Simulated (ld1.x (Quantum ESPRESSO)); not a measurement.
**Pseudopotential generation for Re: TM, PBEsol**

Task: generate the file, and judge it by its errors in other configurations, its logarithmic derivatives, its ghosts and its cutoff.

Method: ld1.x (Quantum ESPRESSO) 7.5, PBEsol, scalar-relativistic.

### Step 1. The atom and the settings

Typed settings, in words:

- element: rhenium (Re, Z = 75)
- type: norm-conserving Troullier–Martins (Kleinman–Bylander form)
- frozen core: [Xe]
- valence charge: 21
- reference configuration: 4f14 5d5 6s1.75 6p0.25
- partial waves: 6p (bound): rc 2.90 bohr; 5d (bound): rc 2.55 bohr; 4f (bound): rc 1.05 bohr; 6s (bound): rc 2.05 bohr
- local potential: the s channel
- core correction: Bessel-smoothed model core inside 1.05 bohr

### Step 2. Generating the potential

Input file Re.in:

```
 &input
   title='Re', zed=75., rel=1, dft='PBESOL', iswitch=3,
   config='[Xe] 4f14 5d5 6s1.75 6p0.25',
   nld=4, rlderiv=3.15, eminld=-5.0, emaxld=5.0, deld=0.02
 /
 &inputp
   pseudotype=2, tm=.true., lloc=0,
   nlcc=.true., new_core_ps=.true., rcore=1.05,
   file_pseudopw='Re.UPF', file_wfcaegen='ae.wfc', file_wfcncgen='nc.wfc', file_beta='beta', file_chi='chi'
 /
4
6P  2  1   0.25   0.00  2.90  2.90  0.0
5D  3  2   5.00   0.00  2.55  2.55  0.0
4F  4  3  14.00   0.00  1.05  1.05  0.0
6S  1  0   1.75   0.00  2.05  2.05  0.0
 &test
   configts(1)='4f14 5d5 6s1.75 6p0.25'
 /
```

Started as:

```
$ ld1.x < Re.in > Re.out
```

Output in Re.out (without the banner and most projector matrices):

```text
     Program LD1 v.7.5
     --------------------------- All-electron run ----------------------------

     Re
     scalar relativistic calculation

     atomic number is 75.00
     dft =PBESOL   lsd =0 sic =0 latt =0  beta=0.20 tr2=1.0E-14
     Exchange-correlation= PBESOL
                           (   1   4  10   8   0   0   0)
     mesh =1275 r(mesh) = 100.23444 a.u. xmin = -7.00 dx = 0.01250
     1 Ry =  13.60569312 eV, c = 137.03599908

     n l     nl                  e(Ry)          e(Ha)          e(eV)
     1 0     1S 1( 2.00)     -5265.5790     -2632.7895    -71641.8525
     2 0     2S 1( 2.00)      -912.9954      -456.4977    -12421.9350
     2 1     2P 1( 6.00)      -796.7832      -398.3916    -10840.7878
     3 0     3S 1( 2.00)      -211.3843      -105.6921     -2876.0293
     3 1     3P 1( 6.00)      -177.1247       -88.5623     -2409.9042
     4 0     4S 1( 2.00)       -44.1147       -22.0574      -600.2113
     4 1     4P 1( 6.00)       -32.8778       -16.4389      -447.3258
     3 2     3D 1(10.00)      -138.2918       -69.1459     -1881.5552
     5 0     5S 1( 2.00)        -6.3018        -3.1509       -85.7404
     5 1     5P 1( 6.00)        -3.4899        -1.7449       -47.4820
     4 2     4D 1(10.00)       -18.7874        -9.3937      -255.6155
     4 3     4F 1(14.00)        -3.1451        -1.5726       -42.7918
     5 2     5D 1( 5.00)        -0.4269        -0.2134        -5.8080
     6 0     6S 1( 1.75)        -0.4622        -0.2311        -6.2887
     6 1     6P 1( 0.25)        -0.1118        -0.0559        -1.5212

     final scf error:  9.4E-15 reached in  34 iterations

     Etot =  -33374.682122 Ry,  -16687.341061 Ha, -454085.683023 eV

     Ekin =   36886.514218 Ry,   18443.257109 Ha,  501866.592823 eV
     Encl =  -82631.107308 Ry,  -41315.553654 Ha,-1124253.488446 eV
     Eh   =   13020.933424 Ry,    6510.466712 Ha,  177158.824341 eV
     Exc  =    -651.022455 Ry,    -325.511228 Ha,   -8857.611742 eV

     normalization and overlap integrals

     s(1S/1S) =  1.000000  <r> =   0.0180  <r2> =    0.0004  r(max) =   0.0112
     s(2S/2S) =  1.000000  <r> =   0.0762  <r2> =    0.0069  r(max) =   0.0644
     s(2P/2P) =  1.000000  <r> =   0.0684  <r2> =    0.0057  r(max) =   0.0527
     s(3S/3S) =  1.000000  <r> =   0.1975  <r2> =    0.0446  r(max) =   0.1818
     s(3P/3P) =  1.000000  <r> =   0.1979  <r2> =    0.0454  r(max) =   0.1795
     s(4S/4S) =  1.000000  <r> =   0.4406  <r2> =    0.2192  r(max) =   0.4148
     s(4P/4P) =  1.000000  <r> =   0.4687  <r2> =    0.2499  r(max) =   0.4306
     s(3D/3D) =  1.000000  <r> =   0.1793  <r2> =    0.0377  r(max) =   0.1470
     s(5S/5S) =  1.000000  <r> =   1.0353  <r2> =    1.2043  r(max) =   0.9347
     s(5P/5P) =  1.000000  <r> =   1.2078  <r2> =    1.6542  r(max) =   1.0592
     s(4D/4D) =  1.000000  <r> =   0.5001  <r2> =    0.2897  r(max) =   0.4415
     s(4F/4F) =  1.000000  <r> =   0.5806  <r2> =    0.4194  r(max) =   0.4148
     s(5D/5D) =  1.000000  <r> =   1.9202  <r2> =    4.4771  r(max) =   1.4120
     s(6S/6S) =  1.000000  <r> =   3.0399  <r2> =   10.5577  r(max) =   2.5409
     s(6P/6P) =  1.000000  <r> =   4.6608  <r2> =   25.7537  r(max) =   3.5609

     ------------------------ End of All-electron run ------------------------

     --------------------- Generating NC pseudopotential ---------------------

      Generating local pot.: lloc=0, matching radius rcloc =   2.0500

      Computing core charge for nlcc:

       r > 1.06 : true rho core
      Core charge pseudized with two Bessel functions
      Integrated core pseudo-charge :  12.96

      Wfc   6P  rcut= 2.879  Using Troullier-Martins method

      Wfc   5D  rcut= 2.541  Using Troullier-Martins method

      Wfc   4F  rcut= 1.059  Using Troullier-Martins method

     ------------------- End of pseudopotential generation -------------------

     [... the all-electron block is printed once more ...]


     Computing logarithmic derivative in   3.16224
     Computing logarithmic derivative in   3.16224
     Computing the partial wave expansion
       no projector for channel:   0
     R is outside the sphere for l=    1 j= 0.00
     R is outside the sphere for l=    2 j= 0.00
     R is outside the sphere for l=    3 j= 0.00

     ---------------------- Testing the pseudopotential ----------------------

     Re
     scalar relativistic calculation

     atomic number is 75.00   valence charge is 21.00
     dft =PBESOL   lsd =0 sic =0 latt =0  beta=0.20 tr2=1.0E-14
     mesh =1275 r(mesh) = 100.23444 xmin = -7.00 dx = 0.01250

     n l     nl             e AE (Ry)        e PS (Ry)    De AE-PS (Ry)
     4 3     4F   1(14.00)       -3.14514       -3.14516        0.00002
     3 2     5D   1( 5.00)       -0.42688       -0.42688        0.00000
     1 0     6S   1( 1.75)       -0.46221       -0.46221       -0.00000
     2 1     6P   1( 0.25)       -0.11181       -0.11181       -0.00000

     eps = 4.9E-15  iter = 17

     Etot =  -33374.682122 Ry,  -16687.341061 Ha, -454085.683023 eV
     Etotps =  -472.495278 Ry,    -236.247639 Ha,   -6428.625758 eV

     Ekin =     784.324431 Ry,     392.162215 Ha,   10671.277516 eV
     Encl =    -786.624945 Ry,    -393.312473 Ha,  -10702.577609 eV
     Ehrt =     412.659315 Ry,     206.329657 Ha,    5614.516003 eV
     Ecxc =     -77.498299 Ry,     -38.749150 Ha,   -1054.418079 eV
     (Ecc =     -21.551405 Ry,     -10.775703 Ha,    -293.221808 eV)
     Epseu=    -805.355779 Ry,    -402.677890 Ha,  -10957.423589 eV

     ---------------------- End of pseudopotential test ----------------------
```

Wall time 1.7 s (1 thread of Neoverse-V2, shared host). This counts the later configuration tests of the new file too.

All-electron and pseudo partial waves u(r) = r·R(r), from the program's wave files:

| r (bohr) | 4f AE | 4f PS | 6p AE | 6p PS |
| --- | --- | --- | --- | --- |
| 0.145 | 0.4295 | 0.0740 | -0.0826 | 0.0014 |
| 0.290 | 1.1586 | 0.6942 | 0.0852 | 0.0057 |
| 0.435 | 1.3337 | 1.4293 | 0.0971 | 0.0129 |
| 0.580 | 1.1859 | 1.4170 | -0.0308 | 0.0229 |
| 0.725 | 0.9568 | 1.0407 | -0.1457 | 0.0358 |
| 0.870 | 0.7402 | 0.7484 | -0.1997 | 0.0516 |
| 1.015 | 0.5612 | 0.5612 | -0.1969 | 0.0704 |
| 1.160 | 0.4211 | 0.4211 | -0.1550 | 0.0922 |
| 1.305 | 0.3144 | 0.3144 | -0.0909 | 0.1170 |
| 1.450 | 0.2343 | 0.2343 | -0.0171 | 0.1448 |
| 1.595 | 0.1746 | 0.1746 | 0.0583 | 0.1756 |
| 1.740 | 0.1302 | 0.1302 | 0.1305 | 0.2091 |
| 1.885 | 0.0972 | 0.0972 | 0.1967 | 0.2449 |
| 2.030 | 0.0728 | 0.0728 | 0.2559 | 0.2823 |
| 2.175 | 0.0546 | 0.0546 | 0.3077 | 0.3200 |
| 2.320 | 0.0410 | 0.0410 | 0.3520 | 0.3567 |
| 2.465 | 0.0309 | 0.0309 | 0.3894 | 0.3907 |
| 2.610 | 0.0233 | 0.0233 | 0.4204 | 0.4205 |
| 2.755 | 0.0176 | 0.0176 | 0.4453 | 0.4453 |
| 2.900 | 0.0134 | 0.0134 | 0.4649 | 0.4649 |
| 3.045 | 0.0101 | 0.0101 | 0.4797 | 0.4797 |
| 3.190 | 0.0077 | 0.0077 | 0.4902 | 0.4902 |
| 3.335 | 0.0058 | 0.0058 | 0.4969 | 0.4969 |
| 3.480 | 0.0044 | 0.0044 | 0.5003 | 0.5003 |
| 3.625 | 0.0034 | 0.0034 | 0.5008 | 0.5008 |
| 3.770 | 0.0026 | 0.0026 | 0.4988 | 0.4988 |

### Step 3. Configuration tests

Input file Re.test.in:

```
 &input
   title='Re', zed=75., rel=1, dft='PBESOL', iswitch=2,
   config='[Xe] 4f14 5d5 6s1.75 6p0.25'
 /
 &test
   file_pseudo='Re.UPF', nconf=8,
   configts(1)='4f14 5d5 6s1.75 6p0.25',
   configts(2)='4f14 5d5 6s2 6p0',
   configts(3)='4f14 5d5 6s1 6p0',
   configts(4)='4f14 5d5 6s0 6p0',
   configts(5)='4f14 5d4 6s2 6p0',
   configts(6)='4f14 5d5 6s1.5 6p0',
   configts(7)='4f14 5d5 6s1 6p1',
   configts(8)='4f13 5d6 6s1 6p0'
 /
```

Started as:

```
$ ld1.x < Re.test.in > Re.test.out
```

Re.test.out, the pseudopotential blocks, each with the warnings that came before it:

```text
     ---------------------- Testing the pseudopotential ----------------------

     Re
     scalar relativistic calculation

     atomic number is 75.00   valence charge is 21.00
     dft =PBESOL   lsd =0 sic =0 latt =0  beta=0.20 tr2=1.0E-14
     mesh =1275 r(mesh) = 100.23444 xmin = -7.00 dx = 0.01250

     n l     nl             e AE (Ry)        e PS (Ry)    De AE-PS (Ry)
     4 3     4F   1(14.00)       -3.14514       -3.14516        0.00002
     3 2     5D   1( 5.00)       -0.42688       -0.42688        0.00000
     1 0     6S   1( 1.75)       -0.46221       -0.46221       -0.00000
     2 1     6P   1( 0.25)       -0.11181       -0.11181       -0.00000

     eps = 4.1E-15  iter = 17

     Etot =  -33374.682122 Ry,  -16687.341061 Ha, -454085.683023 eV
     Etotps =  -472.495277 Ry,    -236.247639 Ha,   -6428.625743 eV

     Ekin =     784.324433 Ry,     392.162216 Ha,   10671.277539 eV
     Encl =    -786.624945 Ry,    -393.312473 Ha,  -10702.577605 eV
     Ehrt =     412.659314 Ry,     206.329657 Ha,    5614.515996 eV
     Ecxc =     -77.498299 Ry,     -38.749150 Ha,   -1054.418079 eV
     (Ecc =     -21.551405 Ry,     -10.775703 Ha,    -293.221808 eV)
     Epseu=    -805.355780 Ry,    -402.677890 Ha,  -10957.423594 eV

     ---------------------- End of pseudopotential test ----------------------

     ---------------------- Testing the pseudopotential ----------------------

     Re
     [...]
     n l     nl             e AE (Ry)        e PS (Ry)    De AE-PS (Ry)
     4 3     4F   1(14.00)       -3.11232       -3.11200       -0.00032
     3 2     5D   1( 5.00)       -0.39678       -0.39659       -0.00018
     1 0     6S   1( 2.00)       -0.43955       -0.43956        0.00001
     2 1     6P   1( 0.00)       -0.09452       -0.09458        0.00006

     eps = 7.7E-15  iter = 11

     Etot =  -33374.768986 Ry,  -16687.384493 Ha, -454086.864870 eV
     Etotps =  -472.582160 Ry,    -236.291080 Ha,   -6429.807841 eV
     dEtot_ae =      -0.086864 Ry
     dEtot_ps =      -0.086883 Ry,   Delta E=       0.000018 Ry

     [...]
     ---------------------- End of pseudopotential test ----------------------

     ---------------------- Testing the pseudopotential ----------------------

     Re
     [...]
     n l     nl             e AE (Ry)        e PS (Ry)    De AE-PS (Ry)
     4 3     4F   1(14.00)       -3.68404       -3.67386       -0.01018  !
     3 2     5D   1( 5.00)       -0.95461       -0.95362       -0.00099
     1 0     6S   1( 1.00)       -0.93554       -0.93615        0.00062
     2 1     6P   1( 0.00)       -0.50957       -0.51047        0.00090

     eps = 5.1E-16  iter = 12

     Etot =  -33374.086003 Ry,  -16687.043002 Ha, -454077.572420 eV
     Etotps =  -471.898679 Ry,    -235.949340 Ha,   -6420.508612 eV
     dEtot_ae =       0.596118 Ry
     dEtot_ps =       0.596598 Ry,   Delta E=      -0.000480 Ry

     [...]
     ---------------------- End of pseudopotential test ----------------------

     Warning: n=4, l=3 expected 0 nodes, found 1
     ---------------------- Testing the pseudopotential ----------------------

     Re
     [...]
     n l     nl             e AE (Ry)        e PS (Ry)    De AE-PS (Ry)
     4 3     4F   1(14.00)       -4.33376       -4.31962       -0.01414  !
     3 2     5D   1( 5.00)       -1.57624       -1.57727        0.00103
     1 0     6S   1( 0.00)       -1.47335       -1.47664        0.00329
     2 1     6P   1( 0.00)       -0.97572       -0.97946        0.00374

     eps = 2.7E-15  iter = 10

     Etot =  -33372.884760 Ry,  -16686.442380 Ha, -454061.228673 eV
     Etotps =  -470.695403 Ry,    -235.347701 Ha,   -6404.137204 eV
     dEtot_ae =       1.797362 Ry
     dEtot_ps =       1.799874 Ry,   Delta E=      -0.002513 Ry

     [...]
     ---------------------- End of pseudopotential test ----------------------

     ---------------------- Testing the pseudopotential ----------------------

     Re
     [...]
     n l     nl             e AE (Ry)        e PS (Ry)    De AE-PS (Ry)
     4 3     4F   1(14.00)       -3.90166       -3.92500        0.02334  !
     3 2     5D   1( 4.00)       -1.09542       -1.09949        0.00408
     1 0     6S   1( 2.00)       -1.00932       -1.00899       -0.00033
     2 1     6P   1( 0.00)       -0.55515       -0.55238       -0.00277

     eps = 8.2E-15  iter = 12

     Etot =  -33374.033878 Ry,  -16687.016939 Ha, -454076.863221 eV
     Etotps =  -471.845271 Ry,    -235.922636 Ha,   -6419.781959 eV
     dEtot_ae =       0.648243 Ry
     dEtot_ps =       0.650006 Ry,   Delta E=      -0.001763 Ry

     [...]
     ---------------------- End of pseudopotential test ----------------------

     ---------------------- Testing the pseudopotential ----------------------

     Re
     [...]
     n l     nl             e AE (Ry)        e PS (Ry)    De AE-PS (Ry)
     4 3     4F   1(14.00)       -3.38730       -3.38178       -0.00552  !
     3 2     5D   1( 5.00)       -0.66652       -0.66578       -0.00073
     1 0     6S   1( 1.50)       -0.68108       -0.68129        0.00021
     2 1     6P   1( 0.00)       -0.29350       -0.29385        0.00035

     eps = 6.9E-15  iter = 11

     Etot =  -33374.489540 Ry,  -16687.244770 Ha, -454083.062825 eV
     Etotps =  -472.302553 Ry,    -236.151277 Ha,   -6426.003603 eV
     dEtot_ae =       0.192581 Ry
     dEtot_ps =       0.192724 Ry,   Delta E=      -0.000143 Ry

     [...]
     ---------------------- End of pseudopotential test ----------------------

     ---------------------- Testing the pseudopotential ----------------------

     Re
     [...]
     n l     nl             e AE (Ry)        e PS (Ry)    De AE-PS (Ry)
     4 3     4F   1(14.00)       -3.23669       -3.23945        0.00276
     3 2     5D   1( 5.00)       -0.50956       -0.51055        0.00099
     1 0     6S   1( 1.00)       -0.52263       -0.52268        0.00005
     2 1     6P   1( 1.00)       -0.15586       -0.15569       -0.00017

     eps = 8.9E-15  iter = 16

     Etot =  -33374.413070 Ry,  -16687.206535 Ha, -454082.022393 eV
     Etotps =  -472.226079 Ry,    -236.113039 Ha,   -6424.963112 eV
     dEtot_ae =       0.269051 Ry
     dEtot_ps =       0.269198 Ry,   Delta E=      -0.000147 Ry

     [...]
     ---------------------- End of pseudopotential test ----------------------

     ---------------------- Testing the pseudopotential ----------------------

     Re
     [...]
     n l     nl             e AE (Ry)        e PS (Ry)    De AE-PS (Ry)
     4 3     4F   1(13.00)       -4.39854       -4.72095        0.32242  !
     3 2     5D   1( 6.00)       -1.04716       -1.06576        0.01860  !
     1 0     6S   1( 1.00)       -0.95433       -0.95214       -0.00220
     2 1     6P   1( 0.00)       -0.51514       -0.50029       -0.01484  !

     eps = 8.7E-15  iter = 25

     Etot =  -33371.043942 Ry,  -16685.521971 Ha, -454036.183071 eV
     Etotps =  -468.710815 Ry,    -234.355408 Ha,   -6377.135516 eV
     dEtot_ae =       3.638179 Ry
     dEtot_ps =       3.784462 Ry,   Delta E=      -0.146282 Ry

     [...]
     ---------------------- End of pseudopotential test ----------------------
```

The tests as a table, with energies relative to 4f14 5d5 6s1.75 6p0.25. A star marks tests that logged a warning.

```csv
valence configuration,charge,ΔE all-electron (eV),error AE − PS (meV)
4f14 5d5 6s2 6p0,0,-1.182,+0.2
4f14 5d5 6s1 6p0,+1,8.111,-6.5
4f14 5d5 6s0 6p0 *,+2,24.454,-34
4f14 5d4 6s2 6p0,+1,8.820,-24
4f14 5d5 6s1.5 6p0,+0.5,2.620,-1.9
4f14 5d5 6s1 6p1,0,3.661,-2.0
4f13 5d6 6s1 6p0,+1,49.500,-1990
```

### Step 4. Scattering by logarithmic derivatives

Taken from the files of the generation run. The phase is arctan(r·u′/u) with u = r·R, unwrapped, with energies in Ry. A pole is an energy at which the radial function vanishes at the test radius. The pseudo phase is shifted by a multiple of π to meet the all-electron one at the reference energy. Levels narrower than the energy grid can be missing from the poles. The last column is the largest difference on the grid between −1 and +1 Ry.

```tsv
channel	radius (bohr)	reference (Ry)	poles AE	poles PS	window around the reference with phases within 0.05 rad (Ry)	largest difference near zero (rad)
s	3.16	-0.46	0.61	0.55, 2.96	below 1.2	0.030
p	3.16	-0.11	-3.48, 1.80	1.64	-3.4 to 2.5	0.016
d	3.16	-0.43	-0.21, 3.92	-0.20, 4.56	below 1.0	0.050
f	3.16	-3.15	-3.15, 2.63	-3.15, 3.87	below 0.5	0.277
```

Phases (rad) along the scan:

| E (Ry) | f AE | f PS | s AE | s PS |
| --- | --- | --- | --- | --- |
| -5.00 | 1.438 | 1.438 | 1.417 | 1.417 |
| -4.48 | 1.431 | 1.431 | 1.406 | 1.406 |
| -3.96 | 1.423 | 1.424 | 1.393 | 1.392 |
| -3.44 | 1.414 | 1.415 | 1.375 | 1.375 |
| -2.92 | -1.737 | -1.737 | 1.352 | 1.351 |
| -2.40 | -1.751 | -1.750 | 1.316 | 1.315 |
| -1.88 | -1.768 | -1.767 | 1.256 | 1.254 |
| -1.36 | -1.791 | -1.789 | 1.126 | 1.123 |
| -0.84 | -1.823 | -1.819 | 0.619 | 0.614 |
| -0.32 | -1.875 | -1.865 | -1.044 | -1.045 |
| 0.20 | -1.970 | -1.944 | -1.460 | -1.468 |
| 0.72 | -2.217 | -2.108 | -1.591 | -1.610 |
| 1.24 | -3.303 | -2.610 | -1.673 | -1.726 |
| 1.76 | -4.373 | -3.852 | -1.754 | -2.012 |
| 2.28 | -4.627 | -4.391 | -1.876 | -4.319 |
| 2.80 | -4.745 | -4.567 | -2.179 | -4.673 |
| 3.32 | -4.845 | -4.654 | -3.383 | -4.783 |
| 3.84 | -4.995 | -4.710 | -4.272 | -4.884 |
| 4.36 | -5.518 | -4.755 | -4.493 | -5.069 |
| 4.88 | -7.220 | -4.797 | -4.585 | -5.867 |

### Step 5. Cutoff and ghost test in a Bessel basis

A separate test, outside the generator: the pseudo-atom's Hamiltonian at the reference potential is diagonalised in spherical Bessel functions j_l(qr) that vanish at 20 bohr, with q² up to the cutoff.

All-electron valence levels (Ry): 6p -0.1118, 5d -0.4269, 4f -3.1451, 6s -0.4622. The lowest levels of each channel (Ry) by cutoff; the last column sums, over occupied levels, occupation times the distance from the level at 400 Ry. A positive value at high cutoff is not a bound level.

| cutoff (Ry) | p #1 | d #1 | f #1 | s #1 | Σ f·Δε (mRy) |
| --- | --- | --- | --- | --- | --- |
| 8 | -0.1115 | -0.0330 | 0.0978 | -0.4348 | 47406.1 |
| 25 | -0.1118 | -0.4215 | 0.0978 | -0.4596 | 45419.5 |
| 50 | -0.1118 | -0.4269 | 0.0978 | -0.4619 | 45389.0 |
| 100 | -0.1118 | -0.4269 | 0.0978 | -0.4622 | 45388.3 |
| 180 | -0.1118 | -0.4269 | -1.0406 | -0.4622 | 29450.4 |
| 400 | -0.1118 | -0.4269 | -3.1442 | -0.4622 | 0.0 |

The sum stays within 10 mRy only somewhere over 300 Ry and within 1 mRy only somewhere over 300 Ry. The sum leaves out empty levels, which can need more. Ghost test: no level below the all-electron spectrum of its channel (p, d, f, s tested).

### Step 6. Results

| quantity | value |
| --- | --- |
| cutoffs for 10 and 1 mRy, occupied levels | over 300 Ry and over 300 Ry |
| bound ghosts | none found |
| largest test error (AE − PS) | -1990 meV, for 4f13 5d6 6s1 6p0 |
| largest phase difference near zero energy, channels read | 0.277 rad |

**Reading.** The worst unpolarised test, 4f13 5d6 6s1 6p0, is off by 1990 meV on 49.5 eV; by total energies transferability rates as poor. That test lies far up in energy; among those under 40 eV, nearer to bonding, the largest error is 34 meV. It counts as very hard, with over 300 Ry needed at the looser tolerance. The slowest occupied level is 4f: taken alone it needs over 300 Ry to come within 1 mRy, against 35 Ry for 6s. It is free of bound ghosts as far as tested. Near zero energy the largest phase difference among the channels read is 0.28 rad, in the f channel. All of this concerns the isolated atom, not yet a solid.
